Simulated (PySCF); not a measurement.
# One shape, several levels: SnSe (SMILES [Se][Sn])

Wanted: a comparison of 3 runs (HF/STO-3G, HF/3-21G, SCS-MP2/def2-TZVP) of SnSe. Input form: a Python script.

Program for the calculation: PySCF 2.14.0.

1 further run of the same task is left out (set aside as unsound or not needed). Runs told in other sessions of the task aren't counted.

### 1 The structure to begin with

The species is SnSe (2 atoms), meant as a singlet with charge 0. SMILES: `[Se][Sn]`. Geometry: a GFN2-xTB relaxation, a rough one for these elements and not checked as a minimum.

Bond lengths: Se1–Sn2 2.338 Å.

### 2 A single-point energy at HF/STO-3G (run 1)

File job.py:

```python
from pyscf import gto, scf

mol = gto.M(
    atom='''
Se     0.000000     0.000000     0.000000
Sn     0.000000     0.000000     2.338340
''',
    spin=0,
    max_memory=1860,
    verbose=4,
    basis='sto-3g',
)

myscf = scf.RHF(mol)
myscf.conv_tol = 1e-10
myscf.kernel()
if not myscf.converged:
    myscf = myscf.newton().run(myscf.mo_coeff, myscf.mo_occ)

e_final = myscf.e_tot
print('Final energy', e_final)
```

Started as:

```sh
OMP_NUM_THREADS=1 python job.py
```

The program printed:

```text
<dir> SyntaxWarning: invalid escape sequence '\W'
  S = {(paw_set(r)[0], bool(re.search(r"spin_orbit\W+true|paw_fr", str((r.get("files") or {}).get("input") or "")) or re.search("(?i)spin.orbit\W+(value\W+)?(true|yes)|value\W+spin-orbit", json.dumps(r.get("inputs"), default=str)))) for r in records}

PySCF version 2.14.0

[... 54 lines left out ...]
converged SCF energy = -8336.86909737816
Final energy -8336.86909737816
```

It took 0.89 s on 1 thread of Arm Neoverse V1, shared host; peak memory 0.12 GiB.

### 3 A single-point energy at HF/3-21G (run 2)

File input.xyz:

```xyz
2

Se     0.000000     0.000000     0.000000
Sn     0.000000     0.000000     2.338340
```

File job.py:

```python
# SnSe
from pyscf import gto, scf

mol = gto.M(
    atom='input.xyz',
    max_memory=1860,
    verbose=4,
    basis='3-21g',
    spin=0,
)

mf = scf.RHF(mol)
mf.conv_tol = 1e-10
mf.kernel()
if not mf.converged:
    mf = mf.newton().run(mf.mo_coeff, mf.mo_occ)

e_final = mf.e_tot
print('E(%s) = %.9f' % ('HF', e_final))
```

Started as:

```sh
OMP_NUM_THREADS=1 python job.py
```

The program printed:

```text
<dir> SyntaxWarning: invalid escape sequence '\W'
  S = {(paw_set(r)[0], bool(re.search(r"spin_orbit\W+true|paw_fr", str((r.get("files") or {}).get("input") or "")) or re.search("(?i)spin.orbit\W+(value\W+)?(true|yes)|value\W+spin-orbit", json.dumps(r.get("inputs"), default=str)))) for r in records}

PySCF version 2.14.0

[... 54 lines left out ...]
converged SCF energy = -8384.79995301034
E(HF) = -8384.799953010
```

Wall time 0.93 s (1 thread of Arm Neoverse V1, shared host); peak memory 0.12 GiB.

### 4 The energy at SCS-MP2/def2-TZVP (core potential) (run 3)

File job.py:

```python
from pyscf import gto, mp

mol = gto.M(
    atom='''
Se     0.000000     0.000000     0.000000
Sn     0.000000     0.000000     4.418822
''',
    unit='bohr',
    ecp={'Sn': 'def2-svp'},
    basis='def2-tzvp',
    max_memory=1860,
    verbose=4,
)

calc0 = mol.RHF()
calc0.conv_tol = 1e-10
calc0.kernel()
if not calc0.converged:
    calc0 = calc0.newton().run(calc0.mo_coeff, calc0.mo_occ)

pt = mp.MP2(calc0, frozen=13).run()
energy = calc0.e_tot + 1.2 * pt.e_corr_os + pt.e_corr_ss / 3
print('E = %.10f Eh' % energy)
```

Started as:

```sh
OMP_NUM_THREADS=1 python job.py
```

The program printed:

```text
<dir> SyntaxWarning: invalid escape sequence '\W'
  S = {(paw_set(r)[0], bool(re.search(r"spin_orbit\W+true|paw_fr", str((r.get("files") or {}).get("input") or "")) or re.search("(?i)spin.orbit\W+(value\W+)?(true|yes)|value\W+spin-orbit", json.dumps(r.get("inputs"), default=str)))) for r in records}

PySCF version 2.14.0

[... 60 lines left out ...]
converged SCF energy = -2613.25269046702
[... 1 line left out ...]
******** <class 'pyscf.mp.mp2.RMP2'> ********
nocc = 15, nmo = 85
frozen orbitals 13
E(RMP2) = -2613.81731524376  E_corr = -0.564624776736193
E(SCS-RMP2) = -2613.76680239457  E_corr = -0.514111927542415
E_corr(same-spin) = -0.188582082162711
E_corr(oppo-spin) = -0.376042694573482
E = -2613.7668023946 Eh
```

Wall time 3.6 s (1 thread of Arm Neoverse V1, shared host); peak memory 0.25 GiB.

### 5 The series

| run | level | core potential | frozen core orbitals | energy (Eh) | dipole moment (D) of the reference | HOMO energy (eV) | LUMO energy (eV) | wall time |
| --- | --- | --- | --- | --- | --- | --- | --- | --- |
| 1 | HF/STO-3G | – | – | -8336.869097 | 3.64 | -5.77 | 4.29 | 0.89 s |
| 2 | HF/3-21G | – | – | -8384.799953 | 3.80 | -9.02 | -0.02 | 0.93 s |
| 3 | SCS-MP2/def2-TZVP (core potential) | def2-svp | 13 | -2613.766802 | 3.97 | -9.03 | -0.05 | 3.6 s |

### 6 Results

```
                                           quantity           value
                                run 3: total energy  -2613.76680 Eh
        run 3: dipole moment (Hartree–Fock density)          3.97 D
         run 3: HOMO energy (Hartree–Fock orbitals)        -9.03 eV
         run 3: LUMO energy (Hartree–Fock orbitals)        -0.05 eV
       run 3: HOMO–LUMO gap (Hartree–Fock orbitals)         8.98 eV
run 3: correlation energy (13 core orbitals frozen)      -514.1 mEh
```

Some runs of one species differ in core potentials or relativity; totals across that change don't compare. In run 1 the basis is minimal, so the values are rough. In runs 1, 2 relativity is left out where basis or elements ask for it. All runs together took 5.4 s, the longest 3.6 s.
